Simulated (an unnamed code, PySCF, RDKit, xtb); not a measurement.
# GeSiH3Cl3O: which of the isomers drawn lies lowest?, part 2 of 2

A sample of isomers of GeSiH3Cl3O is drawn. Aim: find which of them has the lowest free energy at 298.15 K, then its properties. The sample is small against all isomers, and the most stable one of this formula need not be in it. One structure proposed beforehand is put among the starts (marked given), to see whether the search confirms or beats it.

xtb, the unnamed code and PySCF; isolated molecules. Earlier steps stand in the parts before.

### 11 c637a at CCSD(T)/def2-SVP

Contents of input.yaml:

```yaml
basis:
  gaussian:
    orbitals: def2-SVP
crystal:
  periodic: [false, false, false]
  atoms:
    - {symbol: Cl, position_ang: [-1.956163, 1.055895, -1.642839]}
    - {symbol: Cl, position_ang: [1.292358, 2.218062, -2.128233]}
    - {symbol: Cl, position_ang: [-0.261675, 2.573982, 0.969896]}
    - {symbol: Ge, position_ang: [-0.044766, 1.328219, -0.743862]}
    - {symbol: O, position_ang: [0.612347, -0.207001, -0.278036]}
    - {symbol: Si, position_ang: [0.194614, -1.477407, 0.736052]}
    - {symbol: H, position_ang: [1.270700, -2.496084, 0.610306]}
    - {symbol: H, position_ang: [-1.117278, -2.050158, 0.316304]}
    - {symbol: H, position_ang: [0.098363, -0.991807, 2.143213]}
correlation:
  method: ccsd_t
  frozen_orbitals: {Cl: 5, H: 0, O: 1, Ge: 9, Si: 5}
```

Command:

```bash
$ dft run input.yaml --threads 2 --pin off --max-ram 6090MiB --events-out events.jsonl --progress --plain --runs-dir runs
```

Log, shortened:

```text
Warning: RAYON_NUM_THREADS=2 ignored (pool sized by the plan → 2); use --threads N
Functional definition: HF
  name "HF"
[...]
1237 factors; integrals over basis functions are off by at most 1.1e-3 eV
[...]
mean field -103913.82021255 eV, -3818.7624574939 hartree, gradient 6.0e-6 eV, S^2 0.000000; 0 other end points of the search recorded, 0 dependent functions left out
30 core orbitals not correlated: weight in the atoms' cores, before any rotation towards them, 1.000 or more for the frozen orbitals, at most 0.000 for the correlated occupied ones
reference -103913.82021255 eV, -3818.7624574939 hartree; 24, 24 occupied and 79, 79 virtual orbitals, 1237 factors
second order -24.39652715 eV of doubles, -0.00000000 eV of singles
cycle   1  -24.95157487 eV  change   -5.6e-1 eV  update   1.1e-1
[...]
cycle   8  -25.68416659 eV  change   -1.0e-5 eV  update   3.6e-5
perturbative correction -0.62999545 eV, -0.0231519058 hartree
Total energy: -103940.13437459 eV, -3819.7294851125 hartree
```

Run time: 31 s. Hardware: 2 threads of Arm Neoverse V2, shared host; peak memory 0.72 GiB.

### 12 The ranking

Energies in kcal/mol from c957a; G adds the thermal terms to the CCSD(T)/def2-SVP + MP2/def2-TZVPP - MP2/def2-SVP energy. The columns left of the relaxed level are at the tight-binding geometries.

```tsv
label	SMILES	spin	GFN2-xTB	HF/STO-3G	r2SCAN-D4/def2-SVP	PBE0-D4/def2-SVP	HF/def2-SVP	MP2/def2-SVP	CCSD(T)/def2-SVP + MP2/def2-TZVPP - MP2/def2-SVP	G	share at equilibrium	T1
c957a	Cl[Si](Cl)(Cl)[O][GeH3]	singlet	0.0	0.0	0.0	0.0	0.0	0.0	0.0	0.0	99.6 %	0.010
c204d	[Cl][GeH2][O][SiH](Cl)Cl	singlet	-18.0	-1.2	5.5	3.6	1.3	3.4	3.4	3.4	0.3 %	0.010
c204a	[Cl][GeH2][O][SiH](Cl)Cl	singlet	-18.2	-1.4	5.3	3.3	1.4	3.1	3.2	3.9	0.1 %	0.010
c136b	Cl[SiH2][O][GeH]([Cl])[Cl]	singlet	-27.1	-2.1	11.9	10.1	7.3	9.2	10.1	10.6	< 0.1 %	0.010
c637a	[SiH3][O][Ge]([Cl])([Cl])[Cl]	singlet	-26.7	-0.9	20.1	19.9	16.9	17.8	20.2	20.2	< 0.1 %	0.010
```

Lowest found: c957a, `Cl[Si](Cl)(Cl)[O][GeH3]`, a singlet. Bond lengths: Ge4–O5 1.798 Å, Cl1–Si6 2.036 Å, Cl2–Si6 2.047 Å, Cl3–Si6 2.047 Å, O5–Si6 1.617 Å, Ge4–H7 1.531 Å, Ge4–H8 1.535 Å, Ge4–H9 1.535 Å. Some angles: Ge4–O5–Si6 138.3°, Cl1–Si6–Cl2 109.2°, Cl1–Si6–Cl3 109.2°, Cl1–Si6–O5 109.1°, Cl2–Si6–Cl3 108.0°, Cl2–Si6–O5 110.7°, Cl3–Si6–O5 110.7°, O5–Ge4–H7 104.6°, O5–Ge4–H8 107.3°, O5–Ge4–H9 107.3°.

```xyz
9

Cl   -0.6887    0.6472    4.9236
Cl    2.5664    0.7767    4.2448
Cl    0.7936   -1.8632    3.3196
Ge    1.0741    1.0109    0.4916
O     0.3895    0.8953    2.1502
Si    0.7383    0.1698    3.5522
H     0.1070    1.9286   -0.2613
H     1.1095   -0.4104   -0.0875
H     2.4802    1.6137    0.6192
```

### 13 Density, orbitals and dipole (PBE0/def2-SVPD)

Contents of input.yaml:

```yaml
crystal:
  periodic: [false, false, false]
  atoms:
    - symbol: Cl
      position_ang: [-0.688699, 0.647242, 4.923639]
    - symbol: Cl
      position_ang: [2.566419, 0.776720, 4.244789]
    - symbol: Cl
      position_ang: [0.793612, -1.863162, 3.319606]
    - symbol: Ge
      position_ang: [1.074084, 1.010880, 0.491629]
    - symbol: O
      position_ang: [0.389456, 0.895326, 2.150168]
    - symbol: Si
      position_ang: [0.738348, 0.169803, 3.552188]
    - symbol: H
      position_ang: [0.107036, 1.928623, -0.261283]
    - symbol: H
      position_ang: [1.109525, -0.410378, -0.087506]
    - symbol: H
      position_ang: [2.480159, 1.613681, 0.619156]
basis:
  gaussian:
    orbitals: def2-SVPD
hamiltonian:
  xc: pbe0
output:
  forces: true
  orbitals: {seedname: orbitals}
```

Command:

```bash
$ dft run input.yaml --threads 2 --pin off --max-ram 6090MiB --events-out events.jsonl --progress --plain --runs-dir runs
```

Log, shortened:

```text
Warning: RAYON_NUM_THREADS=2 ignored (pool sized by the plan → 2); use --threads N
[... 2 set-up lines as earlier in the session ...]
[...]
1789 factors; integrals over basis functions are off by at most 1.1e-3 eV
[...]
mean field -104018.49026813 eV, -3822.6090110889 hartree, gradient 2.8e-5 eV, S^2 0.000000; 0 other end points of the search recorded, 0 dependent functions left out
[...]
reference -104018.49031210 eV, -3822.6090127045 hartree; 54, 54 occupied and 136, 136 virtual orbitals, 1789 factors
Total energy: -104018.49031210 eV, -3822.6090127045 hartree
Atom 0 at    -0.688699     0.647242     4.923639 Å, force    -0.101663     0.028132     0.116272 eV/Å
Atom 1 at     2.566419     0.776720     4.244789 Å, force     0.141986     0.029507     0.083827 eV/Å
Atom 2 at     0.793612    -1.863162     3.319606 Å, force     0.010816    -0.166912     0.015107 eV/Å
Atom 3 at     1.074084     1.010880     0.491629 Å, force     0.110884    -0.006509    -0.196523 eV/Å
Atom 4 at     0.389456     0.895326     2.150168 Å, force    -0.109255     0.039189     0.100222 eV/Å
Atom 5 at     0.738348     0.169803     3.552188 Å, force    -0.014652     0.070869    -0.176624 eV/Å
Atom 6 at     0.107036     1.928623    -0.261283 Å, force    -0.003883    -0.007806     0.030100 eV/Å
Atom 7 at     1.109525    -0.410378    -0.087506 Å, force    -0.009990     0.017220     0.017384 eV/Å
Atom 8 at     2.480159     1.613681     0.619156 Å, force    -0.024243    -0.003691     0.010236 eV/Å
Dipole moment:     0.096667     0.126713    -0.550337 e Å
```

Wall time 12 s (2 threads of Arm Neoverse V2, shared host); peak memory 0.7 GiB.

### 14 Electronic excitations (TD-CAM-B3LYP/def2-SVPD)

An in-house driver calls PySCF's response routines at TD-CAM-B3LYP/def2-SVPD; it has no typed input.

Log:

```text
coarse grid: 45376 points
cycle   1  E = -3823.5114584677  dE =  4.061e-02  |g| = 8.969e-01  |ddm| = 4.020e+00
cycle   2  E = -3823.3981374167  dE =  1.133e-01  |g| = 1.218e+00  |ddm| = 3.090e+00
cycle   3  E = -3823.6614844344  dE = -2.633e-01  |g| = 1.389e-01  |ddm| = 1.716e+00
cycle   4  E = -3823.6652721917  dE = -3.788e-03  |g| = 3.619e-02  |ddm| = 2.557e-01
cycle   5  E = -3823.6655296458  dE = -2.575e-04  |g| = 5.519e-03  |ddm| = 5.770e-02
cycle   6  E = -3823.6655379880  dE = -8.342e-06  |g| = 1.828e-03  |ddm| = 1.305e-02
final grid: 87528 points
cycle   7  E = -3823.6654724227  dE = -1.916e-07  |g| = 1.767e-03  |ddm| = 6.193e-03
cycle   8  E = -3823.6654723269  dE =  9.573e-08  |g| = 1.912e-03  |ddm| = 5.706e-03
cycle   9  E = -3823.6654731925  dE = -8.656e-07  |g| = 1.909e-04  |ddm| = 2.835e-03
cycle  10  E = -3823.6654731995  dE = -6.974e-09  |g| = 3.306e-05  |ddm| = 2.918e-04
cycle  11  E = -3823.6654731998  dE = -2.938e-10  |g| = 1.047e-05  |ddm| = 5.773e-05
converged SCF energy = -3823.6654731998

Static polarisability (au): isotropic 94.648, principal 90.807 93.169 99.969

Singlet excitations
state   eV       nm        f      main configurations
  1   7.4918    165.5   0.00114   H-1->L 0.56, H->L 0.15, H-3->L 0.14
  2   7.6550    162.0   0.00005   H->L 0.44, H->L+2 0.23, H-1->L 0.12
  3   7.6782    161.5   0.00082   H-2->L 0.68, H-4->L 0.14
  4   7.9187    156.6   0.02501   H-3->L 0.38, H-1->L+2 0.25, H-1->L+1 0.08
  5   7.9863    155.2   0.03265   H-4->L 0.44, H-2->L+2 0.30
  6   8.4955    145.9   0.01761   H-1->L+1 0.40, H-3->L+1 0.20
  7   8.5454    145.1   0.07977   H-5->L 0.29, H-5->L+2 0.17, H->L+2 0.11
  8   8.5603    144.8   0.04915   H-6->L 0.27, H-6->L+2 0.13, H-4->L 0.12

Triplet excitations (Tamm-Dancoff, eV): 7.0748 7.2248 7.2497
```

The roots found:

```tsv
excited state	energy (eV)	strength
1	7.492	0.0011
2	7.655	0.0001
3	7.678	0.0008
4	7.919	0.0250
5	7.986	0.0326
6	8.495	0.0176
7	8.545	0.0798
8	8.560	0.0491
```

### 15 NMR shieldings (GIAO PBE0/pcSseg-1)

An in-house driver calls PySCF's response routines at GIAO PBE0/pcSseg-1; it has no typed input.

Log:

```text
coarse grid: 45376 points
cycle   1  E = -3822.9611602980  dE =  1.622e-02  |g| = 1.181e+00  |ddm| = 3.101e+00
cycle   2  E = -3822.6945830216  dE =  2.666e-01  |g| = 1.656e+00  |ddm| = 1.723e+00
cycle   3  E = -3823.1132475184  dE = -4.187e-01  |g| = 3.086e-01  |ddm| = 1.220e+00
cycle   4  E = -3823.1297236190  dE = -1.648e-02  |g| = 7.120e-02  |ddm| = 2.480e-01
cycle   5  E = -3823.1304096237  dE = -6.860e-04  |g| = 1.276e-02  |ddm| = 5.910e-02
cycle   6  E = -3823.1304489866  dE = -3.936e-05  |g| = 4.679e-03  |ddm| = 1.726e-02
cycle   7  E = -3823.1304535557  dE = -4.569e-06  |g| = 1.083e-03  |ddm| = 4.953e-03
final grid: 87528 points
cycle   8  E = -3823.1304319185  dE = -5.582e-08  |g| = 1.020e-03  |ddm| = 2.121e-03
cycle   9  E = -3823.1304318800  dE =  3.844e-08  |g| = 1.066e-03  |ddm| = 1.954e-03
cycle  10  E = -3823.1304320963  dE = -2.163e-07  |g| = 1.339e-04  |ddm| = 1.092e-03
cycle  11  E = -3823.1304321008  dE = -4.467e-09  |g| = 2.235e-05  |ddm| = 1.338e-04
cycle  12  E = -3823.1304321009  dE = -9.186e-11  |g| = 3.239e-06  |ddm| = 1.579e-05
converged SCF energy = -3823.1304321009

GIAO shielding tensors (ppm)
atom      isotropic    diamagn.    paramagn.     s11        s22        s33       span
  0 Cl     797.105    1145.157    -348.052    694.031    694.208   1003.075    309.044
  1 Cl     797.281    1144.603    -347.322    682.201    712.965    996.677    314.476
  2 Cl     797.296    1148.514    -351.218    682.169    713.161    996.560    314.391
  3 Ge    1408.339    2757.130   -1348.792   1302.388   1315.023   1607.605    305.217
  4 O      249.841     404.343    -154.502    192.977    262.868    293.678    100.700
  5 Si     367.192     874.988    -507.796    346.105    365.602    389.868     43.762
  6 H       26.071      28.581      -2.511     19.236     21.765     37.211     17.974
  7 H       25.932      29.932      -4.000     18.775     23.429     35.592     16.817
  8 H       25.933      28.222      -2.289     18.777     23.426     35.596     16.818
```

Isotropic shieldings, averaged over atoms that the bond graph makes equivalent (absolute, not shifts):

```tsv
atoms	shielding (ppm)
Cl1, Cl2, Cl3	797.2
Ge4	1408.3
O5	249.8
Si6	367.2
H7, H8, H9	25.98
```

### 16 The cation at the same geometry (PBE0/def2-SVPD)

input.yaml: that of step 13 with these lines changed.

```diff
@@ -22,8 +22,5 @@
 basis:
-  gaussian:
-    orbitals: def2-SVPD
-hamiltonian:
-  xc: pbe0
-output:
-  forces: true
-  orbitals: {seedname: orbitals}
+  gaussian: {orbitals: def2-SVPD}
+total_charge: 1
+magnetization: {spin_polarized: true, initial_magnetization: 1}
+hamiltonian: {xc: {name: PBE0}}
```

Command:

```bash
$ dft run input.yaml --threads 2 --pin off --max-ram 6090MiB --events-out events.jsonl --progress --plain --runs-dir runs
```

Log, shortened:

```text
Warning: RAYON_NUM_THREADS=2 ignored (pool sized by the plan → 2); use --threads N
[... 2 set-up lines as earlier in the session ...]
[...]
1789 factors; integrals over basis functions are off by at most 1.1e-3 eV
[...]
mean field -104007.47268720 eV, -3822.2041224576 hartree, gradient 1.7e-6 eV, S^2 0.756252; 19 other end points of the search recorded, 0 dependent functions left out
reference -104007.47273298 eV, -3822.2041241399 hartree; 54, 53 occupied and 136, 137 virtual orbitals, 1789 factors
Total energy: -104007.47273298 eV, -3822.2041241399 hartree
```

It took 3.2 min on 2 threads of Arm Neoverse V2, shared host; peak memory 1.3 GiB.

Difference from the parent: 11.02 eV.

### 17 The anion at the same geometry (PBE0/def2-SVPD)

input.yaml: that of step 16 with these lines changed.

```diff
@@ -23,4 +23,5 @@
   gaussian: {orbitals: def2-SVPD}
-total_charge: 1
+total_charge: -1
 magnetization: {spin_polarized: true, initial_magnetization: 1}
-hamiltonian: {xc: {name: PBE0}}
+hamiltonian: {xc: pbe0}
+scf: {lower_state_search: "off"}
```

Command:

```bash
$ dft run input.yaml --threads 2 --pin off --max-ram 6090MiB --events-out events.jsonl --progress --plain --runs-dir runs
```

Log, shortened:

```text
Warning: RAYON_NUM_THREADS=2 ignored (pool sized by the plan → 2); use --threads N
[... 2 set-up lines as earlier in the session ...]
[...]
1789 factors; integrals over basis functions are off by at most 1.1e-3 eV
[...]
mean field -104017.97158667 eV, -3822.5899498966 hartree, gradient 6.7e-6 eV, S^2 0.751210; 0 other end points of the search recorded, 0 dependent functions left out
reference -104017.97163013 eV, -3822.5899514937 hartree; 55, 54 occupied and 135, 136 virtual orbitals, 1789 factors
Total energy: -104017.97163013 eV, -3822.5899514937 hartree
Checks for a lower state left out: stability, starts, cluster_reference, orbital_swaps, neighbouring_geometries, increment
```

It took 17 s on 2 threads of Arm Neoverse V2, shared host; peak memory 0.77 GiB.

Parent less the species with the added electron: -0.52 eV. The extra electron isn't bound at this geometry, so the number measures the basis, not the molecule.

### 18 The triplet at the same geometry (PBE0/def2-SVPD)

input.yaml: that of step 17 with these lines changed.

```diff
@@ -23,5 +23,4 @@
   gaussian: {orbitals: def2-SVPD}
-total_charge: -1
-magnetization: {spin_polarized: true, initial_magnetization: 1}
+total_charge: 0
+magnetization: {spin_polarized: true, initial_magnetization: 2}
 hamiltonian: {xc: pbe0}
-scf: {lower_state_search: "off"}
```

Command:

```bash
$ dft run input.yaml --threads 2 --pin off --max-ram 6090MiB --events-out events.jsonl --progress --plain --runs-dir runs
```

Log, shortened:

```text
Warning: RAYON_NUM_THREADS=2 ignored (pool sized by the plan → 2); use --threads N
[... 2 set-up lines as earlier in the session ...]
[...]
1789 factors; integrals over basis functions are off by at most 1.1e-3 eV
[...]
mean field -104011.58604776 eV, -3822.3552856699 hartree, gradient 9.4e-6 eV, S^2 2.008204; 8 other end points of the search recorded, 0 dependent functions left out
reference -104011.58609758 eV, -3822.3552875008 hartree; 55, 53 occupied and 135, 137 virtual orbitals, 1789 factors
Total energy: -104011.58609758 eV, -3822.3552875008 hartree
```

It took 2.1 min on 2 threads of Arm Neoverse V2, shared host; peak memory 1.2 GiB.

It lies 6.90 eV above the singlet.

### 19 What came out

The summary covers parts 1 to 2.

| quantity | value |
| --- | --- |
| lowest structure found | Cl[Si](Cl)(Cl)[O][GeH3], singlet |
| next finalist | [Cl][GeH2][O][SiH](Cl)Cl, singlet, 3.4 kcal/mol higher in G |
| share at equilibrium, among the finalists | 99.6 % |
| funnel | 22 starts, 19 minima at GFN2-xTB, 12 screening runs, 5 relaxed, 5 ranked |
| dipole moment (PBE0/def2-SVPD) | 2.75 D |
| HOMO energy (PBE0/def2-SVPD) | -9.25 eV |
| LUMO energy (PBE0/def2-SVPD) | -0.76 eV |
| HOMO–LUMO gap (PBE0/def2-SVPD) | 8.49 eV |
| lowest excitation (TD-CAM-B3LYP/def2-SVPD) | 7.49 eV (f = 0.001) |
| strongest of the states computed, same level | 8.55 eV (f = 0.080) |
| lowest triplet excitation, same level, Tamm-Dancoff | 7.07 eV |
| vertical ionisation energy | 11.02 eV |
| vertical electron affinity | -0.52 eV (unbound: the value depends on the basis) |
| vertical triplet less singlet | +6.90 eV |

What this shows: The search ends on `Cl[Si](Cl)(Cl)[O][GeH3]`. The margin of 3.4 kcal/mol over the next finalist is beyond the usual error of the last level; it says nothing of structures that weren't ranked. With 5 minima in the window unscreened, the next finalist need not be the second lowest, and margin and share hold for the finalists alone. r2SCAN-D4/def2-SVP, PBE0-D4/def2-SVP, HF/def2-SVP and MP2/def2-SVP already put its bonding pattern lowest among the structures in one piece; GFN2-xTB and HF/STO-3G favour the singlet Cl[SiH2][O][GeH]([Cl])[Cl]. 5 minima inside the window were never screened. The search beats the structure proposed beforehand. Lowest found is not proven lowest: the search is finite, and each finalist counts with one conformer. Only 10 drawn patterns were tried, so whole families of isomers are missing, and the result ranks only the part of this sample that was screened.
